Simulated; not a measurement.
# 3 N2 + 3 C2H6 in a periodic box: molecular dynamics, part 2 of 3

Aim: see how the packed molecules move, order and perhaps react. The start is relaxed first. Runs: 20 steps of 0.75 fs under a Langevin thermostat at 500 K; 30 steps of 0.5 fs under a Langevin thermostat at 500 K. The molecules were packed at random to 0.643 g/cm³.

DFT r2SCAN, plane waves, PAW, scalar-relativistic, no spin polarisation.

## 5. The log goes on: dynamics from the start

Output, continued (excerpt; [...] marks lines left out):

```text
[...]
md step     3: t =     2.25 fs  T =   318.6 K  F+E_penalty+E_count = -4110.37126048 eV  E_kin = 1.235545 eV  (9 SCF iters)
[...]
md step     7: t =     5.25 fs  T =   312.4 K  F+E_penalty+E_count = -4110.05863900 eV  E_kin = 1.211483 eV  (7 SCF iters)
[...]
md step    11: t =     8.25 fs  T =   232.4 K  F+E_penalty+E_count = -4109.69470869 eV  E_kin = 0.901223 eV  (7 SCF iters)
[...]
  atom   6  N     -0.18930138    -0.02282472    -0.35879018
  atom   7  C     -1.44031386     0.42062082     0.95977385
  atom   8  C      1.45239009     0.40121359    -1.11997157
[...]
--- MD trajectory: 20 steps, t = 0.0 → 15.0 fs ---
  final state: T = 429.0 K   F+E_penalty+E_count = -4110.28180935 eV   E_kin = 1.663606 eV
settings of this run that can trade accuracy for cost: accuracy: low. Do not mix this run's numbers with those of runs without the same settings; the input reference describes each key
```

Wall time 6 min (1 thread of Arm Neoverse V2, shared host); peak memory 0.84 GiB.

## 6. The trajectory

The trajectory, every 2 steps (energies from step 0); msd is the mean square displacement from the start, the centre of mass held:

```
time (fs)  T (K)  potential energy change (meV/atom)  msd H (Å²)  msd N (Å²)  msd C (Å²)
      0.0    483                                 0.0       0.000       0.000       0.000
      1.5    381                                13.1       0.003       0.000       0.000
      3.0    302                                28.7       0.009       0.001       0.001
      4.5    340                                30.7       0.015       0.001       0.001
      6.0    276                                38.0       0.021       0.002       0.002
      7.5    230                                45.9       0.025       0.003       0.003
      9.0    279                                40.8       0.026       0.004       0.004
     10.5    413                                25.8       0.026       0.006       0.005
     12.0    428                                22.2       0.029       0.007       0.005
     13.5    388                                29.4       0.034       0.009       0.006
     15.0    429                                25.8       0.039       0.011       0.008
```

time (fs), T (K) and a bar:
```
      0.0        483 ##############################
      0.8        461 ###########################
      1.5        381 ##################
      2.2        319 ##########
      3.0        302 #########
      3.8        323 ###########
      4.5        340 #############
      5.2        312 ##########
      6.0        276 #####
      6.8        239 #
      7.5        230 
      8.2        232 
      9.0        279 ######
      9.8        359 ###############
     10.5        413 ######################
     11.2        448 ##########################
     12.0        428 #######################
     12.8        391 ###################
     13.5        388 ###################
     14.2        408 #####################
     15.0        429 ########################
```

Pair distribution over the second half of the run:

```
r (Å)  g H–H  g N–H  g C–H
 0.68   0.00   0.00   0.00
 0.84   0.00   0.00   0.00
 1.00   0.00   0.00  14.10
 1.16   0.00   0.00  17.35
 1.32   0.00   0.00   0.00
 1.48   0.00   0.00   0.00
 1.64   2.69   0.00   0.00
 1.80   5.59   0.00   0.00
 1.96   0.26   0.00   1.00
 2.12   0.00   0.00   4.03
 2.28   0.96   0.00   2.85
 2.44   1.84   0.00   0.08
 2.60   2.41   0.00   0.00
 2.76   1.12   0.40   0.30
 2.92   0.71   2.32   0.25
 3.08   1.26   1.48   0.29
 3.24   0.53   1.52   0.38
 3.40   0.60   1.94   1.29
 3.56   0.86   2.00   0.79
 3.72   0.64   1.33   1.25
```

First peaks of g(r) (not always the tallest), and, where a minimum follows, the mean number of second-named atoms round a first-named one up to the next minimum:

```
pair  peak (Å)  height  minimum (Å)  neighbours
 H–H      1.72     5.8         2.04         2.0
 N–H      2.92     2.3            -           -
 C–H      1.08    28.3         1.32         3.0
```

## 7. Snapshots as a file

Positions (Å) and forces (eV/Å):

```xyz
30
Lattice="7.663 0.000 0.000 0.000 7.663 0.000 0.000 0.000 7.663" Properties=species:S:1:pos:R:3:forces:R:3 pbc="T T T" time_fs=5.2 T=312 dE=0.9973
N     2.704    3.493    8.826   -0.125    0.031    0.188
N     3.301    3.290    7.934    0.098   -0.008   -0.172
N     5.080    6.876    5.701   -0.458   -0.496   -0.721
N     4.561    6.316    4.910    0.480    0.497    0.724
N     5.521    1.603    2.252    0.691   -0.092    1.392
N     6.016    1.544    3.237   -0.692    0.082   -1.403
C     1.383    4.087    4.979   -0.694    0.069   -1.268
C    -0.045    4.141    5.610    0.669    0.191    1.593
H     1.667    3.091    4.671   -0.060   -0.696    0.436
H     1.417    4.560    3.985   -0.237    0.454    0.359
H     2.245    4.494    5.527   -0.746    0.013    0.321
H    -0.303    5.135    6.012    0.253   -0.110   -0.458
H    -0.919    3.793    5.059    0.508    0.056   -0.741
H    -0.097    3.520    6.521    0.338    0.025   -0.244
C     6.321    4.716    1.758   -1.044   -0.531    2.288
C     6.851    6.067    1.580    0.755    2.493   -0.545
H     5.897    4.274    0.863    0.863   -0.411   -0.301
H     7.105    4.223    2.344   -0.279   -1.049   -0.772
H     5.454    4.692    2.433    0.059    0.233    0.087
H     7.165    6.668    2.453   -0.178   -0.995    0.448
H     7.806    5.968    1.029   -0.759    0.587   -0.425
H     6.108    6.775    1.175    0.536   -0.369   -0.790
C     2.734    7.340    1.949    0.471   -1.075    1.152
C     2.505    7.468    0.507   -0.677    1.094   -3.358
H     2.713    8.308    2.444   -0.122   -0.043    0.230
H     1.925    6.691    2.293    0.077    0.293    0.655
H     3.683    6.813    2.252   -0.765    0.602   -0.558
H     2.410    6.540   -0.059    0.436   -0.395    0.338
H     1.529    7.935    0.196    0.585   -0.095    0.939
H     3.221    8.085   -0.077    0.020   -0.356    0.606
30
Lattice="7.663 0.000 0.000 0.000 7.663 0.000 0.000 0.000 7.663" Properties=species:S:1:pos:R:3:forces:R:3 pbc="T T T" time_fs=9.8 T=359 dE=1.0024
N     2.671    3.471    8.813    0.854   -0.243   -1.148
N     3.320    3.292    7.939   -0.882    0.264    1.158
N     5.051    6.864    5.712    1.293    1.344    2.060
N     4.553    6.346    4.911   -1.269   -1.338   -2.063
N     5.511    1.627    2.236   -0.511    0.029   -0.971
N     6.013    1.579    3.199    0.510   -0.054    0.964
C     1.410    4.082    4.970   -1.915   -1.032   -1.690
C    -0.038    4.162    5.627    1.286   -0.459    0.786
H     1.683    3.040    4.684   -0.218    0.341    0.833
H     1.381    4.495    3.942    0.108    0.528    0.667
H     2.215    4.512    5.542   -0.023    0.253    0.260
H    -0.303    5.162    5.959    0.160    0.272   -0.238
H    -0.900    3.753    5.094    0.497    0.077   -0.618
H    -0.030    3.574    6.552    0.136    0.024    0.004
C     6.324    4.736    1.775   -0.596   -1.268    1.595
C     6.870    6.055    1.585   -0.476    4.248    0.157
H     5.984    4.189    0.905    0.273    0.048   -0.311
H     7.112    4.227    2.309    0.038   -1.080    0.024
H     5.497    4.796    2.463   -0.580   -0.273    0.296
H     7.186    6.618    2.561   -0.693   -1.272   -1.428
H     7.773    5.966    1.022    0.497    0.478   -0.759
H     6.101    6.766    1.091    1.465   -0.929    0.419
C     2.732    7.315    1.948   -2.790    0.716   -0.235
C     2.470    7.446    0.486   -0.648    0.355   -1.401
H     2.663    8.285    2.431   -0.277    0.107    0.279
H     1.903    6.658    2.261    0.477    0.396    0.695
H     3.620    6.903    2.260    2.142   -1.130    0.227
H     2.428    6.490   -0.004    0.197   -0.685   -0.217
H     1.485    7.874    0.241    0.050   -0.057    0.607
H     3.113    8.057   -0.118    0.895    0.339    0.048
30
Lattice="7.663 0.000 0.000 0.000 7.663 0.000 0.000 0.000 7.663" Properties=species:S:1:pos:R:3:forces:R:3 pbc="T T T" time_fs=15.0 T=429 dE=0.7741
N     2.649    3.436    8.789    0.300   -0.060   -0.376
N     3.327    3.310    7.936   -0.328    0.076    0.386
N     5.047    6.857    5.744   -0.073   -0.072   -0.136
N     4.553    6.366    4.899    0.098    0.072    0.146
N     5.499    1.651    2.205    0.180   -0.068    0.355
N     6.019    1.621    3.170   -0.189   -0.023   -0.359
C     1.406    4.059    4.950   -1.440    0.421    0.960
C    -0.018    4.173    5.647    1.452    0.401   -1.120
H     1.677    3.024    4.801    0.219   -0.244    0.083
H     1.351    4.536    3.987    0.253    0.285   -0.433
H     2.125    4.579    5.599    0.018   -0.287   -0.423
H    -0.202    5.260    5.802   -0.233   -0.826    0.009
H    -0.791    3.707    5.005    0.303    0.338    0.606
H     0.099    3.671    6.596   -0.535   -0.081    0.330
C     6.319    4.716    1.825   -0.128   -2.135   -0.221
C     6.874    6.089    1.575    1.600   -2.327   -1.448
H     6.150    4.062    0.927   -0.542    1.048    0.413
H     7.081    4.054    2.305   -0.555    0.773    0.391
H     5.401    4.813    2.465    0.777   -0.570   -0.628
H     7.077    6.383    2.558    0.531    1.624    1.070
H     7.788    6.022    0.932   -0.502    0.119    0.854
H     6.198    6.641    1.008   -1.267    1.458   -0.427
C     2.688    7.289    1.944    2.216    1.155   -0.384
C     2.420    7.423    0.426    0.392   -1.133    0.827
H     2.595    8.262    2.439    0.031    0.002   -0.043
H     1.940    6.674    2.375   -0.394   -0.850    0.477
H     3.752    6.934    2.190   -1.655    0.197   -0.395
H     2.467    6.369    0.059   -0.136    0.955   -0.357
H     1.408    7.798    0.350   -0.200    0.064   -0.505
H     3.113    8.070   -0.132   -0.196   -0.311    0.349
```

On run 1: Against a set 500 K the second half averages 364 K, going from 230 to 429 K over that half; 31 meV/atom has gone into potential energy, and a thermostat that acts over some 50 fs has not made it up in 15 fs. Over the second half H atoms stand 0.2 Å (root mean square) from where they began, and the farthest move is 0.3 Å.

## 8. Run 2

30 steps of 0.5 fs under a Langevin thermostat at 500 K, starting from the last frame of an earlier run, with new velocities.

Contents of input.yaml:

```yaml
accuracy: low
crystal:
  lattice:
    - [7.663094, 0.0, 0.0]
    - [0.0, 7.663094, 0.0]
    - [0.0, 0.0, 7.663094]
  atoms:
    - { symbol: "N", position: [0.3457343, 0.44843447, 1.14689083] }
    - { symbol: "N", position: [0.43416465, 0.43192452, 1.03561133] }
    - { symbol: "N", position: [0.65855289, 0.89476338, 0.74955653] }
    - { symbol: "N", position: [0.59412429, 0.83076144, 0.63932448] }
    - { symbol: "N", position: [0.71762477, 0.21541278, 0.28776493] }
    - { symbol: "N", position: [0.785469, 0.21152149, 0.41364504] }
    - { symbol: C, position: [0.18347489, 0.52974399, 0.64591237] }
    - { symbol: C, position: [-0.00233812, 0.54460987, 0.7369454] }
    - { symbol: H, position: [0.21878715, 0.3946369, 0.6264637] }
    - { symbol: H, position: [0.17632455, 0.59189179, 0.52030828] }
    - { symbol: H, position: [0.27725936, 0.59756312, 0.73063121] }
    - { symbol: H, position: [-0.02632524, 0.68640997, 0.75708165] }
    - { symbol: H, position: [-0.10324755, 0.48368278, 0.65312852] }
    - { symbol: H, position: [0.01294265, 0.47899096, 0.86076065] }
    - { symbol: C, position: [0.82457846, 0.61539414, 0.23814062] }
    - { symbol: C, position: [0.89699224, 0.79462278, 0.20550142] }
    - { symbol: H, position: [0.80256927, 0.53001969, 0.1209723] }
    - { symbol: H, position: [0.92406452, 0.52902088, 0.30076532] }
    - { symbol: H, position: [0.70475464, 0.62804503, 0.32166755] }
    - { symbol: H, position: [0.92350504, 0.83290346, 0.33384308] }
    - { symbol: H, position: [1.01626525, 0.78578589, 0.12156621] }
    - { symbol: H, position: [0.80880012, 0.86657795, 0.13149814] }
    - { symbol: C, position: [0.35077429, 0.95117388, 0.25372016] }
    - { symbol: C, position: [0.31575472, 0.96863697, 0.05556335] }
    - { symbol: H, position: [0.33869147, 1.07817627, 0.31829016] }
    - { symbol: H, position: [0.25309094, 0.87092935, 0.30995116] }
    - { symbol: H, position: [0.48962364, 0.90484074, 0.28584316] }
    - { symbol: H, position: [0.32192086, 0.83110878, 0.00766501] }
    - { symbol: H, position: [0.18371598, 1.01762975, 0.04563784] }
    - { symbol: H, position: [0.40625307, 1.05312477, -0.0171743] }
basis:
  ecutwfc: 500.0
kpoints:
  mp_grid: { grid: [1, 1, 1] }
hamiltonian:
  xc: r2scan
scf:
  occupations: { method: fermi_dirac, width: 0.05 }
  lower_state_search: "off"
md:
  timestep: 0.5
  n_steps: 30
  ensemble: nvt_langevin
  temperature: 500.0
  initial_velocities: maxwell_boltzmann
  seed: 603833
  friction: 0.05
```

Started as:

```bash
$ dft run input.yaml --threads 1 --pin off --max-ram 3072MiB --backend cpu --events-out ev --progress --plain --runs-dir out
```

The program printed (excerpt; [...] marks lines left out):

```text
Warning: md: disabling space-group detection — thermal motion breaks the input geometry's symmetry, so no spatial operation reduces the k-mesh or symmetrises the density; time reversal is kept, so that k and −k are solved as one point where they differ and the mesh holds both, and exact [...]
settings of this run that can trade accuracy for cost: accuracy: low. Do not mix this run's numbers with those of runs without the same settings; the input reference describes each key
Warning: RAYON_NUM_THREADS=1 ignored (pool sized by the plan → 1); use --threads N
[...]
Pseudopotentials: kind: paw
[...]
Bands: 66, of which v1, the nominal top of the filled ones, is band 36 counted from 1 (35 counted from 0)
Symmetry: 1 space group operations
k-points: 1
[...]
SCF iter   1: F=-4110.062041 eV  HF=-4110.994643 eV  |F-HF|=9.33e-1  |Δ(HF+E_count)|=         —  Δρ=8.49e-3  dr2=5.32e-1  dr2_τ=2.70e0  ethr=1.77e-3  ⟨swp⟩=6.0  Hψ=304  notcnv=0  defer=7
[...]
md step     0: t =     0.00 fs  T =   483.3 K  F+E_penalty+E_count = -4110.28180944 eV  E_kin = 1.874270 eV  (10 SCF iters)
[...]
md step     6: t =     3.00 fs  T =   328.1 K  F+E_penalty+E_count = -4110.07937566 eV  E_kin = 1.272144 eV  (7 SCF iters)
[...]
md step     7: t =     3.50 fs  T =   341.3 K  F+E_penalty+E_count = -4110.09065140 eV  E_kin = 1.323413 eV  (6 SCF iters)
```

## 9. More of the same log: dynamics from the last frame of the run before

Output, continued (excerpt; [...] marks lines left out):

```text
[...]
md step     8: t =     4.00 fs  T =   365.7 K  F+E_penalty+E_count = -4110.12244282 eV  E_kin = 1.418279 eV  (6 SCF iters)
[...]
md step    13: t =     6.50 fs  T =   350.5 K  F+E_penalty+E_count = -4110.08371194 eV  E_kin = 1.359259 eV  (7 SCF iters)
[...]
md step    18: t =     9.00 fs  T =   336.3 K  F+E_penalty+E_count = -4110.08429292 eV  E_kin = 1.303913 eV  (6 SCF iters)
[...]
  atom   6  N     -0.19021538     0.03308876    -0.44679620
  atom   7  C      0.27377900     0.73084098    -0.95282809
  atom   8  C     -2.39219035    -0.17464207     0.86178542
[...]
--- MD trajectory: 30 steps, t = 0.0 → 15.0 fs ---
  final state: T = 370.2 K   F+E_penalty+E_count = -4110.12580083 eV   E_kin = 1.435370 eV
settings of this run that can trade accuracy for cost: accuracy: low. Do not mix this run's numbers with those of runs without the same settings; the input reference describes each key
```

Wall time 8.5 min (1 thread of Arm Neoverse V2, shared host); peak memory 0.84 GiB.

## 10. Frames and traces

One step in 3; energies are changes from step 0; msd is the mean square displacement from the start, the centre of mass held:

```
time (fs)  T (K)  potential energy change (meV/atom)  msd H (Å²)  msd C (Å²)  msd N (Å²)
      0.0    483                                 0.0       0.000       0.000       0.000
      1.5    378                                 3.6       0.002       0.000       0.000
      3.0    328                                 6.7       0.007       0.001       0.001
      4.5    383                                 4.0       0.013       0.002       0.001
      6.0    377                                 4.7       0.020       0.003       0.002
      7.5    341                                10.5       0.026       0.003       0.003
      9.0    336                                 6.6       0.031       0.004       0.004
     10.5    383                                 1.4       0.035       0.005       0.005
     12.0    341                                 7.7       0.039       0.006       0.006
     13.5    340                                11.5       0.041       0.006       0.007
     15.0    370                                 5.2       0.042       0.007       0.008
```

time (fs), T (K) and a bar:
```
      0.0        483 ##############################
      0.5        473 ############################
      1.5        378 ############
      2.0        398 ###############
      2.5        349 #######
      3.5        341 ######
      4.0        366 ##########
      4.5        383 #############
      5.0        366 ##########
      6.0        377 ############
      6.5        351 #######
      7.0        332 ####
      8.0        336 #####
      8.5        308 
      9.0        336 #####
     10.0        377 ############
     10.5        383 #############
     11.0        385 #############
     11.5        373 ###########
     12.5        343 ######
     13.0        347 #######
     13.5        340 #####
     14.5        370 ###########
     15.0        370 ###########
```

Pair distribution over the second half of the run:

```
r (Å)  g H–H  g N–H  g C–H
 0.68   0.00   0.00   0.00
 0.84   0.00   0.00   0.00
 1.00   0.00   0.00  14.67
 1.16   0.00   0.00  16.77
 1.32   0.00   0.00   0.13
 1.48   0.08   0.00   0.00
 1.64   4.03   0.00   0.00
 1.80   4.46   0.00   0.00
 1.96   0.23   0.00   0.51
 2.12   0.08   0.00   3.93
 2.28   0.35   0.00   3.40
 2.44   1.93   0.00   0.00
 2.60   2.65   0.00   0.13
 2.76   1.31   0.52   0.38
 2.92   0.25   1.93   0.28
 3.08   1.35   1.81   0.12
 3.24   0.86   1.80   0.81
 3.40   0.64   1.07   1.01
 3.56   1.10   2.27   0.71
 3.72   0.65   1.79   1.34
```

First peaks of g(r) (not always the tallest), and, where a minimum follows, the mean number of second-named atoms round a first-named one up to the next minimum:

```
pair  peak (Å)  height  minimum (Å)  neighbours
 H–H      1.72     6.0         2.04         2.0
 N–H      3.00     1.9            -           -
 C–H      1.08    28.3         1.40         3.0
```

(Part 2 of 3 ends here.)
